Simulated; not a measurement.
# SnTeO6: a trial structure relaxed, part 3 of 3

Aim: relax a trial structure of SnTeO6 and see where it ends.

DFT PBE, scalar-relativistic, plane waves, PAW.

**4. Final relaxation**

The end of the coarse run is made exact in the group found at a tolerance of 0.06 Å and reduced to its primitive cell.

input.yaml reads:

```yaml
crystal:
  lattice:
    - [5.5080136635, 0.0, 0.0]
    - [-2.7540068318, 4.770079757, 0.0]
    - [0.0, 0.0, 4.8250868485]
  atoms:
    - { symbol: Sn, position: [0.3333333333, 0.6666666667, 0.5] }
    - { symbol: Te, position: [0.6666666667, 0.3333333333, 0.0] }
    - { symbol: O, position: [0.9885611908, 0.4942805954, 0.2446593825] }
    - { symbol: O, position: [0.5057194046, 0.4942805954, 0.2446593825] }
    - { symbol: O, position: [0.5057194046, 0.0114388092, 0.2446593825] }
    - { symbol: O, position: [0.9885611908, 0.4942805954, 0.7553406175] }
    - { symbol: O, position: [0.5057194046, 0.4942805954, 0.7553406175] }
    - { symbol: O, position: [0.5057194046, 0.0114388092, 0.7553406175] }
basis:
  ecutwfc: 420
kpoints:
  mp_grid: { grid: [12, 12, 8] }
hamiltonian:
  xc: pbe
scf:
  occupations: { method: gaussian, width: 0.1 }
output:
  forces: true
  stress: true
  eigenvalues: true
relax:
  adjacent_minimum: "off"
  f_tol: 0.01
  max_steps: 80
  cell: { stress_tol: 0.05 }
```

Launch:

```bash
$ dft run input.yaml --threads 1 --pin off --max-ram 2560MiB --backend cpu --events-out ev --progress --plain --runs-dir out
```

Log:

```text
Warning: RAYON_NUM_THREADS=1 ignored (pool sized by the plan → 1); use --threads N
Engine: dft, aarch64-unknown-linux-gnu
Pseudopotentials: kind: paw
Pseudopotential: Sn, paw, valence charge 14, recommended cutoff 420 eV (normal), Sn.paw
Pseudopotential: Te, paw, valence charge 16, recommended cutoff 420 eV (normal), Te.paw
Pseudopotential: O, paw, valence charge 6, recommended cutoff 420 eV (normal), O.paw
Functional definition: PBE
  parameter kappa = 0.804
  parameter beta = 0.06672455060314922
  exchange = pbe_x(kappa = kappa, mu = beta*pi^2/3)
  correlation = pbe_c(beta = beta)
Crystal: 8 atoms, lattice volume = 126.773 Å³
Basis set: ecut = 420 eV, 2459 PW (Γ), exchange–correlation on 80×80×72 points (8 copies of the dense FFT grid, shifted against one another)
Bands: 41, of which v1, the nominal top of the filled ones, is band 33 counted from 1 (32 counted from 0)
Symmetry: 12 space group operations
Space group: P-6m2 (ITA 187), of the structure as read, at distance tolerance 5.0e-5 Å
k-points: 95 of 1152 (time reversal used)
Non-local potential: Sn, projectors of the file, l = 0: 2, l = 1: 2, l = 2: 2, l = 3: 2
Non-local potential: Te, projectors of the file, l = 0: 2, l = 1: 2, l = 2: 2, l = 3: 2
Non-local potential: O, projectors of the file, l = 0: 2, l = 1: 2, l = 2: 1
PAW form: soft (Blöchl's): semilocal exchange-correlation on the pseudo side does not see the compensation charge
PAW one-centre angular grid: Sn, 590 points (default); XC on 64 Gauss nodes
PAW one-centre angular grid: Te, 590 points (default); XC on 64 Gauss nodes
PAW one-centre angular grid: O, 110 points (default); XC on 64 Gauss nodes
Initial density: superposition of atomic densities (neutral atoms: chi_scale 0, normalization atom), corrected by the library's trained network
Initial wavefunctions: pseudopotential atomic-orbital guess
Functional: x = pbe(κ = 0.804, μ = 0.2195149727645171), c = pbe(β = 0.06672455060314922)
SCF iter   1: F=—  HF=-16397.167412 eV  |F-HF|=—  |Δ(HF+E_count)|=         —  Δρ=3.65e-3  dr2=1.22e-2  ethr=1.77e-3  ⟨swp⟩=6.1  Hψ=18494  notcnv=0  defer=47
preconditioner: auto → LDOS  [metal: Δε(μ)=0.015 eV  Ē_g=15.220 eV  σ=0.100 eV  W_gap=0.09  n_scr=26 (ndim 8)  ℏωp=24.7 eV  f_vac=0.243  D(μ)=3.95/eV (n_scr^D=26)  β→1.0]
SCF iter   2: F=—  HF=-16397.168311 eV  |F-HF|=—  |Δ(HF+E_count)|=   8.99e-4  Δρ=1.49e-3  dr2=2.82e-3  ethr=1.85e-5  ⟨swp⟩=2.2  Hψ=7601  notcnv=0  defer=135
SCF iter   3: F=—  HF=-16397.167594 eV  |F-HF|=—  |Δ(HF+E_count)|=   7.17e-4  Δρ=2.55e-4  dr2=1.33e-4  ethr=4.27e-6  ⟨swp⟩=2.7  Hψ=6982  notcnv=0  defer=135
SCF iter   4: F=—  HF=-16397.167562 eV  |F-HF|=—  |Δ(HF+E_count)|=   3.24e-5  Δρ=5.56e-5  dr2=2.05e-6  ethr=2.01e-7  ⟨swp⟩=2.0  Hψ=6382  notcnv=0  defer=135
SCF iter   5: F=—  HF=-16397.167519 eV  |F-HF|=—  |Δ(HF+E_count)|=   4.22e-5  Δρ=1.06e-5  dr2=1.13e-7  ethr=3.11e-9  ⟨swp⟩=2.0  Hψ=6417  notcnv=0  defer=135
SCF iter   6: F=-16397.167520 eV  HF=-16397.167520 eV  |F-HF|=3.55e-9  |Δ(HF+E_count)|=   8.00e-8  Δρ=2.82e-6  dr2=6.46e-9  ethr=1.52e-10  ⟨swp⟩=11.1  Hψ=18354  notcnv=0
SCF 1 converged in 6 iterations: F = -16397.167520 eV  dr2 = 6.46e-9
relax step   1: F+E_penalty+E_count = -16397.16751953 eV  Δ(F+E_penalty+E_count) = +0.000e0 eV  max|allowed force component| = 3.823e-2 eV/Å  Δτ_max = 0.0000 Å  P = -0.074 GPa  Ω = 126.773 Å³  (6 SCF iters, dr2 threshold 1.00e-7 eV, accepted)
Crystal: 8 atoms, lattice volume = 126.917 Å³
Basis set: ecut = 420 eV, 2471 PW (Γ), exchange–correlation on 80×80×72 points (8 copies of the dense FFT grid, shifted against one another)
Initial density: handed on by an earlier stage of this run
Initial wavefunctions: those handed on with the density
iter 1 solved again at ethr=4.34e-7 eV; its pass at ethr=3.10e-3 eV (dr2=2.87e-4 eV) is discarded
SCF iter   1: F=—  HF=-16397.170272 eV  |F-HF|=—  |Δ(HF+E_count)|=         —  Δρ=8.58e-4  dr2=2.90e-4  ethr=4.34e-7  ⟨swp⟩=2.0  Hψ=20902  notcnv=0
preconditioner: auto → LDOS  [metal: Δε(μ)=0.007 eV  Ē_g=15.225 eV  σ=0.100 eV  W_gap=0.04  n_scr=26 (ndim 8)  ℏωp=24.7 eV  f_vac=0.242  D(μ)=4.08/eV (n_scr^D=26)  β→1.0]
SCF iter   2: F=—  HF=-16397.170285 eV  |F-HF|=—  |Δ(HF+E_count)|=   1.31e-5  Δρ=1.57e-4  dr2=2.41e-5  ethr=4.34e-7  ⟨swp⟩=2.0  Hψ=5401  notcnv=0
SCF iter   3: F=—  HF=-16397.170282 eV  |F-HF|=—  |Δ(HF+E_count)|=   3.37e-6  Δρ=6.39e-5  dr2=5.25e-6  ethr=3.65e-8  ⟨swp⟩=2.0  Hψ=6554  notcnv=0
SCF iter   4: F=-16397.170280 eV  HF=-16397.170280 eV  |F-HF|=2.07e-7  |Δ(HF+E_count)|=   1.45e-6  Δρ=2.21e-5  dr2=3.28e-7  ethr=1.21e-9  ⟨swp⟩=5.9  Hψ=19208  notcnv=0
SCF 2 converged in 4 iterations: F = -16397.170280 eV  dr2 = 3.28e-7
relax step   2: F+E_penalty+E_count = -16397.17027990 eV  Δ(F+E_penalty+E_count) = -2.760e-3 eV  max|allowed force component| = 1.263e-2 eV/Å  Δτ_max = 0.0024 Å  P = +0.055 GPa  Ω = 126.917 Å³  energy of the carried Pulay correction = -5.756e-4 eV  (4 SCF iters, dr2 threshold 8.00e-7 eV, accepted)
Crystal: 8 atoms, lattice volume = 127.022 Å³
Basis set: ecut = 420 eV, 2499 PW (Γ), exchange–correlation on 80×80×72 points (8 copies of the dense FFT grid, shifted against one another)
iter 1 solved again at ethr=2.10e-7 eV; its pass at ethr=3.10e-3 eV (dr2=1.39e-4 eV) is discarded
SCF iter   1: F=—  HF=-16397.170282 eV  |F-HF|=—  |Δ(HF+E_count)|=         —  Δρ=5.02e-4  dr2=8.82e-5  ethr=2.10e-7  ⟨swp⟩=3.0  Hψ=19761  notcnv=0
preconditioner: auto → LDOS  [metal: Δε(μ)=0.006 eV  Ē_g=15.222 eV  σ=0.100 eV  W_gap=0.03  n_scr=26 (ndim 8)  ℏωp=24.7 eV  f_vac=0.243  D(μ)=4.12/eV (n_scr^D=26)  β→1.0]
SCF iter   2: F=—  HF=-16397.170248 eV  |F-HF|=—  |Δ(HF+E_count)|=   3.39e-5  Δρ=9.95e-5  dr2=6.49e-6  ethr=1.34e-7  ⟨swp⟩=2.0  Hψ=5458  notcnv=0
SCF iter   3: F=—  HF=-16397.170256 eV  |F-HF|=—  |Δ(HF+E_count)|=   8.07e-6  Δρ=2.59e-5  dr2=5.17e-7  ethr=9.83e-9  ⟨swp⟩=2.0  Hψ=5844  notcnv=0
SCF iter   4: F=-16397.170256 eV  HF=-16397.170256 eV  |F-HF|=1.49e-9  |Δ(HF+E_count)|=   1.33e-7  Δρ=5.66e-6  dr2=1.68e-8  ethr=8.14e-11  ⟨swp⟩=7.3  Hψ=18045  notcnv=0
SCF 3 converged in 4 iterations: F = -16397.170256 eV  dr2 = 1.68e-8
relax step   3: F+E_penalty+E_count = -16397.17025610 eV  Δ(F+E_penalty+E_count) = +2.380e-5 eV  max|allowed force component| = 1.064e-2 eV/Å  Δτ_max = 0.0024 Å  P = +0.062 GPa  Ω = 127.022 Å³  energy of the carried Pulay correction = -9.908e-4 eV  (4 SCF iters, dr2 threshold 5.37e-8 eV, accepted)
Crystal: 8 atoms, lattice volume = 127.080 Å³
iter 1 solved again at ethr=2.12e-8 eV; its pass at ethr=3.10e-3 eV (dr2=1.40e-5 eV) is discarded
SCF iter   1: F=—  HF=-16397.170085 eV  |F-HF|=—  |Δ(HF+E_count)|=         —  Δρ=1.23e-4  dr2=1.18e-5  ethr=2.12e-8  ⟨swp⟩=2.0  Hψ=17084  notcnv=0
preconditioner: auto → LDOS  [metal: Δε(μ)=0.008 eV  Ē_g=15.217 eV  σ=0.100 eV  W_gap=0.04  n_scr=26 (ndim 8)  ℏωp=24.6 eV  f_vac=0.242  D(μ)=4.12/eV (n_scr^D=26)  β→1.0]
SCF iter   2: F=—  HF=-16397.170040 eV  |F-HF|=—  |Δ(HF+E_count)|=   4.49e-5  Δρ=6.73e-5  dr2=3.33e-6  ethr=1.78e-8  ⟨swp⟩=2.0  Hψ=6100  notcnv=0
SCF iter   3: F=—  HF=-16397.170051 eV  |F-HF|=—  |Δ(HF+E_count)|=   1.12e-5  Δρ=9.24e-6  dr2=8.18e-8  ethr=5.05e-9  ⟨swp⟩=2.1  Hψ=5888  notcnv=0
SCF iter   4: F=-16397.170051 eV  HF=-16397.170051 eV  |F-HF|=2.31e-9  |Δ(HF+E_count)|=   1.22e-8  Δρ=1.96e-6  dr2=4.00e-9  ethr=1.73e-11  ⟨swp⟩=6.6  Hψ=17940  notcnv=0
SCF 4 converged in 4 iterations: F = -16397.170051 eV  dr2 = 4.00e-9
relax step   4: F+E_penalty+E_count = -16397.17005093 eV  Δ(F+E_penalty+E_count) = +2.052e-4 eV  max|allowed force component| = 1.501e-3 eV/Å  Δτ_max = 0.0003 Å  P = +0.011 GPa  Ω = 127.080 Å³  energy of the carried Pulay correction = -1.223e-3 eV  (4 SCF iters, dr2 threshold 1.14e-8 eV, accepted)
Basis set: ecut = 420 eV, 2499 PW (Γ), exchange–correlation on 80×80×64 points (8 copies of the dense FFT grid, shifted against one another)
Initial wavefunctions: pseudopotential atomic-orbital guess (no wavefunctions were taken with the density)
iter 1 solved again at ethr=4.50e-8 eV; its pass at ethr=3.10e-3 eV (dr2=2.97e-5 eV) is discarded
SCF iter   1: F=—  HF=-16397.171817 eV  |F-HF|=—  |Δ(HF+E_count)|=         —  Δρ=1.28e-4  dr2=1.13e-6  ethr=4.50e-8  ⟨swp⟩=3.6  Hψ=30003  notcnv=0
preconditioner: auto → LDOS  [metal: Δε(μ)=0.008 eV  Ē_g=15.215 eV  σ=0.100 eV  W_gap=0.04  n_scr=26 (ndim 8)  ℏωp=24.6 eV  f_vac=0.243  D(μ)=4.12/eV (n_scr^D=26)  β→1.0]
SCF iter   2: F=—  HF=-16397.172221 eV  |F-HF|=—  |Δ(HF+E_count)|=   4.04e-4  Δρ=1.33e-5  dr2=1.42e-7  ethr=1.72e-9  ⟨swp⟩=3.0  Hψ=7937  notcnv=0
SCF iter   3: F=—  HF=-16397.172221 eV  |F-HF|=—  |Δ(HF+E_count)|=   1.36e-7  Δρ=2.34e-6  dr2=4.66e-9  ethr=2.15e-10  ⟨swp⟩=2.2  Hψ=5955  notcnv=0
SCF iter   4: F=—  HF=-16397.172221 eV  |F-HF|=—  |Δ(HF+E_count)|=   6.60e-8  Δρ=7.67e-7  dr2=1.09e-9  ethr=7.07e-12  ⟨swp⟩=2.0  Hψ=7045  notcnv=0
SCF iter   5: F=-16397.172221 eV  HF=-16397.172221 eV  |F-HF|=4.00e-11  |Δ(HF+E_count)|=  1.89e-10  Δρ=2.49e-7  dr2=6.06e-11  ethr=1.00e-12  ⟨swp⟩=5.6  Hψ=19429  notcnv=0
SCF 5 converged in 5 iterations: F = -16397.172221 eV  dr2 = 6.06e-11
relax step   5: F+E_penalty+E_count = -16397.17222092 eV  Δ(F+E_penalty+E_count) = -2.170e-3 eV  max|allowed force component| = 1.620e-3 eV/Å  Δτ_max = 0.0000 Å  P = +0.037 GPa  Ω = 127.080 Å³  stress off target by 9.71e-2 GPa  SCF on the basis re-selected at this cell (its energy is not comparable with the rows above)  (5 SCF iters)
basis re-selected at this cell: Δ(F+E_penalty+E_count) = -2.170e-3 eV, ΔP = +0.027 GPa vs the last step (what re-selecting the basis moved, of the pressure what is left beyond the Pulay correction that the steps carried, after the strain that the cell walked since its last selection, with what the two solves' SCF thresholds leave and, on support functions, any second-order correction that the steps lacked; it is no measure of the basis error at this ecutwfc). The dense FFT grid was sized anew with the basis: this SCF ran on 40×40×32 points, the steps before it on 40×40×36, so part of this shift can come from that change (see relax.cell in the input reference). This SCF's stress stands 9.71e-2 GPa from its target on what of the cell is left free (relax.cell.stress_tol is 5.00e-2 GPa) and its largest allowed force component is 1.62e-3 eV/Å (relax.f_tol is 1.00e-2 eV/Å): not within both, so this SCF does not close the relaxation
Crystal: 8 atoms, lattice volume = 127.188 Å³
iter 1 solved again at ethr=8.73e-8 eV; its pass at ethr=3.10e-3 eV (dr2=5.76e-5 eV) is discarded
SCF iter   1: F=—  HF=-16397.171925 eV  |F-HF|=—  |Δ(HF+E_count)|=         —  Δρ=2.81e-4  dr2=3.58e-5  ethr=8.73e-8  ⟨swp⟩=3.0  Hψ=19432  notcnv=0
preconditioner: auto → LDOS  [metal: Δε(μ)=0.007 eV  Ē_g=15.209 eV  σ=0.100 eV  W_gap=0.04  n_scr=26 (ndim 8)  ℏωp=24.6 eV  f_vac=0.244  D(μ)=4.14/eV (n_scr^D=26)  β→1.0]
SCF iter   2: F=—  HF=-16397.171809 eV  |F-HF|=—  |Δ(HF+E_count)|=   1.15e-4  Δρ=7.03e-5  dr2=3.37e-6  ethr=5.42e-8  ⟨swp⟩=2.0  Hψ=5996  notcnv=0
SCF iter   3: F=—  HF=-16397.171816 eV  |F-HF|=—  |Δ(HF+E_count)|=   6.79e-6  Δρ=2.34e-5  dr2=4.65e-7  ethr=5.10e-9  ⟨swp⟩=2.2  Hψ=6233  notcnv=0
SCF iter   4: F=-16397.171816 eV  HF=-16397.171816 eV  |F-HF|=1.04e-8  |Δ(HF+E_count)|=   1.12e-7  Δρ=5.04e-6  dr2=1.91e-8  ethr=3.57e-11  ⟨swp⟩=5.4  Hψ=19919  notcnv=0
SCF 6 converged in 4 iterations: F = -16397.171816 eV  dr2 = 1.91e-8
relax step   6: F+E_penalty+E_count = -16397.17181586 eV  Δ(F+E_penalty+E_count) = +4.051e-4 eV  max|allowed force component| = 3.020e-4 eV/Å  Δτ_max = 0.0009 Å  P = +0.008 GPa  Ω = 127.188 Å³  energy of the carried Pulay correction = -5.423e-4 eV  (4 SCF iters, dr2 threshold 2.36e-8 eV, accepted)
iter 1 solved again at ethr=4.56e-8 eV; its pass at ethr=3.10e-3 eV (dr2=3.01e-5 eV) is discarded
SCF iter   1: F=—  HF=-16397.172443 eV  |F-HF|=—  |Δ(HF+E_count)|=         —  Δρ=2.61e-5  dr2=6.01e-8  ethr=4.56e-8  ⟨swp⟩=3.6  Hψ=29998  notcnv=0
preconditioner: auto → LDOS  [metal: Δε(μ)=0.007 eV  Ē_g=15.210 eV  σ=0.100 eV  W_gap=0.04  n_scr=26 (ndim 8)  ℏωp=24.6 eV  f_vac=0.243  D(μ)=4.14/eV (n_scr^D=26)  β→1.0]
SCF iter   2: F=—  HF=-16397.172366 eV  |F-HF|=—  |Δ(HF+E_count)|=   7.76e-5  Δρ=5.53e-6  dr2=1.90e-8  ethr=9.10e-11  ⟨swp⟩=3.1  Hψ=8301  notcnv=0
SCF iter   3: F=—  HF=-16397.172366 eV  |F-HF|=—  |Δ(HF+E_count)|=   5.73e-9  Δρ=1.85e-6  dr2=1.95e-9  ethr=2.87e-11  ⟨swp⟩=2.0  Hψ=7034  notcnv=0
SCF iter   4: F=—  HF=-16397.172366 eV  |F-HF|=—  |Δ(HF+E_count)|=   1.99e-8  Δρ=5.47e-7  dr2=3.51e-10  ethr=2.96e-12  ⟨swp⟩=2.0  Hψ=7041  notcnv=0
SCF iter   5: F=-16397.172366 eV  HF=-16397.172366 eV  |F-HF|=1.53e-10  |Δ(HF+E_count)|=  3.27e-11  Δρ=2.36e-7  dr2=5.52e-11  ethr=1.00e-12  ⟨swp⟩=6.9  Hψ=16564  notcnv=0
SCF 7 converged in 5 iterations: F = -16397.172366 eV  dr2 = 5.52e-11
relax step   7: F+E_penalty+E_count = -16397.17236580 eV  Δ(F+E_penalty+E_count) = -5.499e-4 eV  max|allowed force component| = 2.619e-4 eV/Å  Δτ_max = 0.0000 Å  P = +0.010 GPa  Ω = 127.188 Å³  stress off target by 1.48e-2 GPa  SCF on the basis re-selected at this cell (its energy is not comparable with the rows above)  (5 SCF iters)
basis re-selected at this cell: Δ(F+E_penalty+E_count) = -5.499e-4 eV, ΔP = +0.002 GPa vs the last step (what re-selecting the basis moved, of the pressure what is left beyond the Pulay correction that the steps carried, after the strain that the cell walked since its last selection, with what the two solves' SCF thresholds leave and, on support functions, any second-order correction that the steps lacked; it is no measure of the basis error at this ecutwfc). This SCF's stress stands 1.48e-2 GPa from its target on what of the cell is left free (relax.cell.stress_tol is 5.00e-2 GPa) and its largest allowed force component is 2.62e-4 eV/Å (relax.f_tol is 1.00e-2 eV/Å): within both
SCF converged after 5 iterations
Free energy (F): -16397.172366 eV
Harris-Foulkes:  -16397.172366 eV  (|F-HF|=1.53e-10)
Internal energy: -16397.151678 eV  (E = F + TS)
E sigma→0 (E₀):  -16397.162022 eV
Entropy (-TS):   -0.020688 eV (-2.586 meV/atom)
Fermi energy:    4.303878 eV
--- Per-component energies (eV) ---
  E_band       = -634.748174
  E_kinetic    = 1414.052445
  E_local      = -6154.219662  (includes V_loc(G=0)·N_el)
  E_nonlocal   = -47.519128
  E_hartree    = 2940.448106
  E_xc         = -939.226096
  E_vxc        = -752.968502  (∫ρ·V_xc dr)
  E_paw        = -9763.618249  (= ΣΔE_a)
  E_vpaw       = -975.003835  (= ΣTr[D̂ρ^β])
  E_aug_tail   = 0.014433  (compensation charges beyond the density's cutoff)
  E_ewald      = -3847.083527
  E_smearing   = -0.020688  (= −TS)
  E_closure    = 0.000000  (closes the sum)
  Σ components = -16397.172366   (vs F -16397.172366, Δ=0.00e0)
--- Forces (eV/Å), atoms counted from 1 ---
  atom   1  Sn     0.00000000     0.00000000     0.00000000
  atom   2  Te     0.00000000     0.00000000     0.00000000
  atom   3  O     -0.00018012    -0.00010400     0.00026188
  atom   4  O      0.00018012    -0.00010400     0.00026188
  atom   5  O     -0.00000000     0.00020799     0.00026188
  atom   6  O     -0.00018012    -0.00010400    -0.00026188
  atom   7  O      0.00018012    -0.00010400    -0.00026188
  atom   8  O     -0.00000000     0.00020799    -0.00026188
  max |Σ_I F_I| component: 8.33e-17 eV/Å
--- Stress (GPa, compression-positive) ---
        0.014846       0.000000      -0.000000
        0.000000       0.014846       0.000000
       -0.000000       0.000000       0.001154
  P = ⅓ Tr σ = 0.0103 GPa (0.103 kbar)
--- Band table (eV; the first three rows and the last of 95) ---
  k-point 0: bands = ["-34.0992", "-34.0992", "-34.0816", "-34.0816", "-33.9943", "-16.7826", "-16.7826", "-16.6892", "-16.6892", "-16.4091", "-15.7694", "-13.4401", "-13.4401", "-13.2269", "-11.5616", "-11.5616", "-7.6649", "-2.4879", "-2.4879", "-2.3420", "0.0057", "1.0067", "1.0067", "1.9555", "1.9555", "2.6787", "2.8336", "2.8336", "3.0120", "3.0120", "3.2351", "4.1713", "4.2537", "4.9740", "4.9740", "9.4909", "9.4909", "10.4418", "11.3701", "11.3753", "14.7028"]
  k-point 1: bands = ["-34.0992", "-34.0992", "-34.0816", "-34.0816", "-33.9942", "-16.7891", "-16.7891", "-16.6848", "-16.6848", "-16.4082", "-15.7219", "-13.3849", "-13.3849", "-13.3417", "-11.6484", "-11.6484", "-7.4850", "-2.6165", "-2.3250", "-2.3250", "0.1185", "1.0814", "1.0814", "1.7756", "1.7756", "2.8507", "2.8688", "2.8688", "2.9566", "2.9566", "3.2659", "4.1333", "4.2240", "4.7930", "4.7930", "9.7439", "9.7439", "10.1418", "10.6383", "12.4320", "14.5746"]
  k-point 2: bands = ["-34.0992", "-34.0992", "-34.0817", "-34.0817", "-33.9941", "-16.8029", "-16.8029", "-16.6762", "-16.6762", "-16.4062", "-15.5903", "-13.6241", "-13.2266", "-13.2266", "-11.8806", "-11.8806", "-7.0085", "-3.2737", "-1.8729", "-1.8729", "0.4472", "1.2451", "1.2451", "1.3400", "1.3400", "2.7789", "2.7789", "2.8677", "2.9826", "2.9826", "3.3549", "4.0280", "4.3681", "4.3681", "4.5258", "8.9845", "10.3748", "10.3748", "10.9389", "13.3225", "14.1910"]
  k-point 94: bands = ["-34.0992", "-34.0992", "-34.0818", "-34.0818", "-33.9940", "-16.9196", "-16.8226", "-16.6874", "-16.6645", "-16.4032", "-14.8076", "-13.4974", "-13.3821", "-13.2612", "-12.8219", "-12.4008", "-4.8925", "-2.5007", "-2.1143", "-1.9945", "-0.6714", "0.3468", "1.9395", "2.0135", "2.0497", "2.0596", "2.1503", "2.4362", "2.4847", "2.9909", "3.0003", "3.0734", "3.1949", "3.3900", "7.7697", "9.0889", "11.1191", "11.3013", "12.1389", "12.1440", "14.2916"]
--- Relaxed structure (5 steps of the walk, 5 accepted, 2 SCFs on fresh bases) ---
  F+E_penalty+E_count = -16397.17236580 eV   max|allowed force component| = 2.619e-4 eV/Å   (the final SCF, on the basis selected at the relaxed cell)
  cell:  # Å, volume = 127.1884 Å³
    - [5.543564531872371, 2.9053872937700652e-11, -1.651183467291506e-30]
    - [-2.7717822659613467, 4.800867712105336, -2.7300471971130686e-19]
    - [8.632643505136996e-34, -2.761529261079429e-19, 4.77901966956824]
  atoms:
    - { symbol: Sn, position: [0.3333333333333333, 0.6666666666666667, 0.5] }
    - { symbol: Te, position: [0.6666666666666667, 0.3333333333333333, 1.4043816807444193e-21] }
    - { symbol: O, position: [0.9878397060558228, 0.4939198530279114, 0.24551411451335575] }
    - { symbol: O, position: [0.5060801469720885, 0.49391985302791147, 0.24551411451335575] }
    - { symbol: O, position: [0.5060801469720886, 0.012160293944177038, 0.24551411451335575] }
    - { symbol: O, position: [0.9878397060558228, 0.4939198530279114, 0.7544858854866443] }
    - { symbol: O, position: [0.5060801469720885, 0.49391985302791147, 0.7544858854866443] }
    - { symbol: O, position: [0.5060801469720886, 0.012160293944177038, 0.7544858854866443] }
```

It took 6 min on 1 thread of Arm Neoverse V1, shared host; peak memory 0.63 GiB.

The steps of the relaxation:

```
step  E - E(step 1) (eV/cell)  largest force component (eV/Å)  pressure (GPa)  volume (Å³)
   1                   0.0000                          0.0382           -0.07       126.77
   2                  -0.0028                          0.0126            0.06       126.92
   3                  -0.0027                          0.0106            0.06       127.02
   4                  -0.0025                          0.0015            0.01       127.08
   5                  -0.0047                          0.0016            0.04       127.08
   6                  -0.0043                          0.0003            0.01       127.19
   7                  -0.0048                          0.0003            0.01       127.19
```

Step 1 is the start. Steps 5, 7 each repeat the geometry before them on a plane-wave basis chosen anew, so the energy can jump there without any move.

|  | before | after | change |
| --- | --- | --- | --- |
| a (Å) | 5.508 | 5.544 | +0.6 % |
| b (Å) | 5.508 | 5.544 | +0.6 % |
| c (Å) | 4.825 | 4.779 | -1.0 % |
| volume (Å³/atom) | 15.85 | 15.90 | +0.3 % |
| shortest distance (Å) | 1.937 | 1.938 | 0.0 % |
| space group (0.01 Å) | P-6m2 | P-6m2 | same |

The run keeps the 12 symmetry operations of the start, so it could not have lowered the symmetry.

**5. What came out**

The summary covers parts 1 to 3. Changes of volume or cell count from the first structure of part 1.

| quantity | value |
| --- | --- |
| symmetry at the end (tolerance 0.05 Å) | space group P-6m2 (No. 187) |
| conventional cell | a = 5.544 Å, b = 5.544 Å, c = 4.779 Å, α = 90.00°, β = 90.00°, γ = 120.00° |
| volume | 15.90 Å³/atom |
| energy over the elements (uncorrected; H, N, O, F and Cl as molecules), grey Sn | -0.40 eV/atom |
| gap on the mesh | none (metal) |

The space group P-6m2 (No. 187) is kept, and the volume per atom shrinks by 7.5 % from the first guess. It lies below the elements, which doesn't yet make it stable: competing phases were not computed in this session. No finished test with a distortion of lower symmetry is shown, so the end may be a saddle point. Spin-orbit coupling is left out for Te.
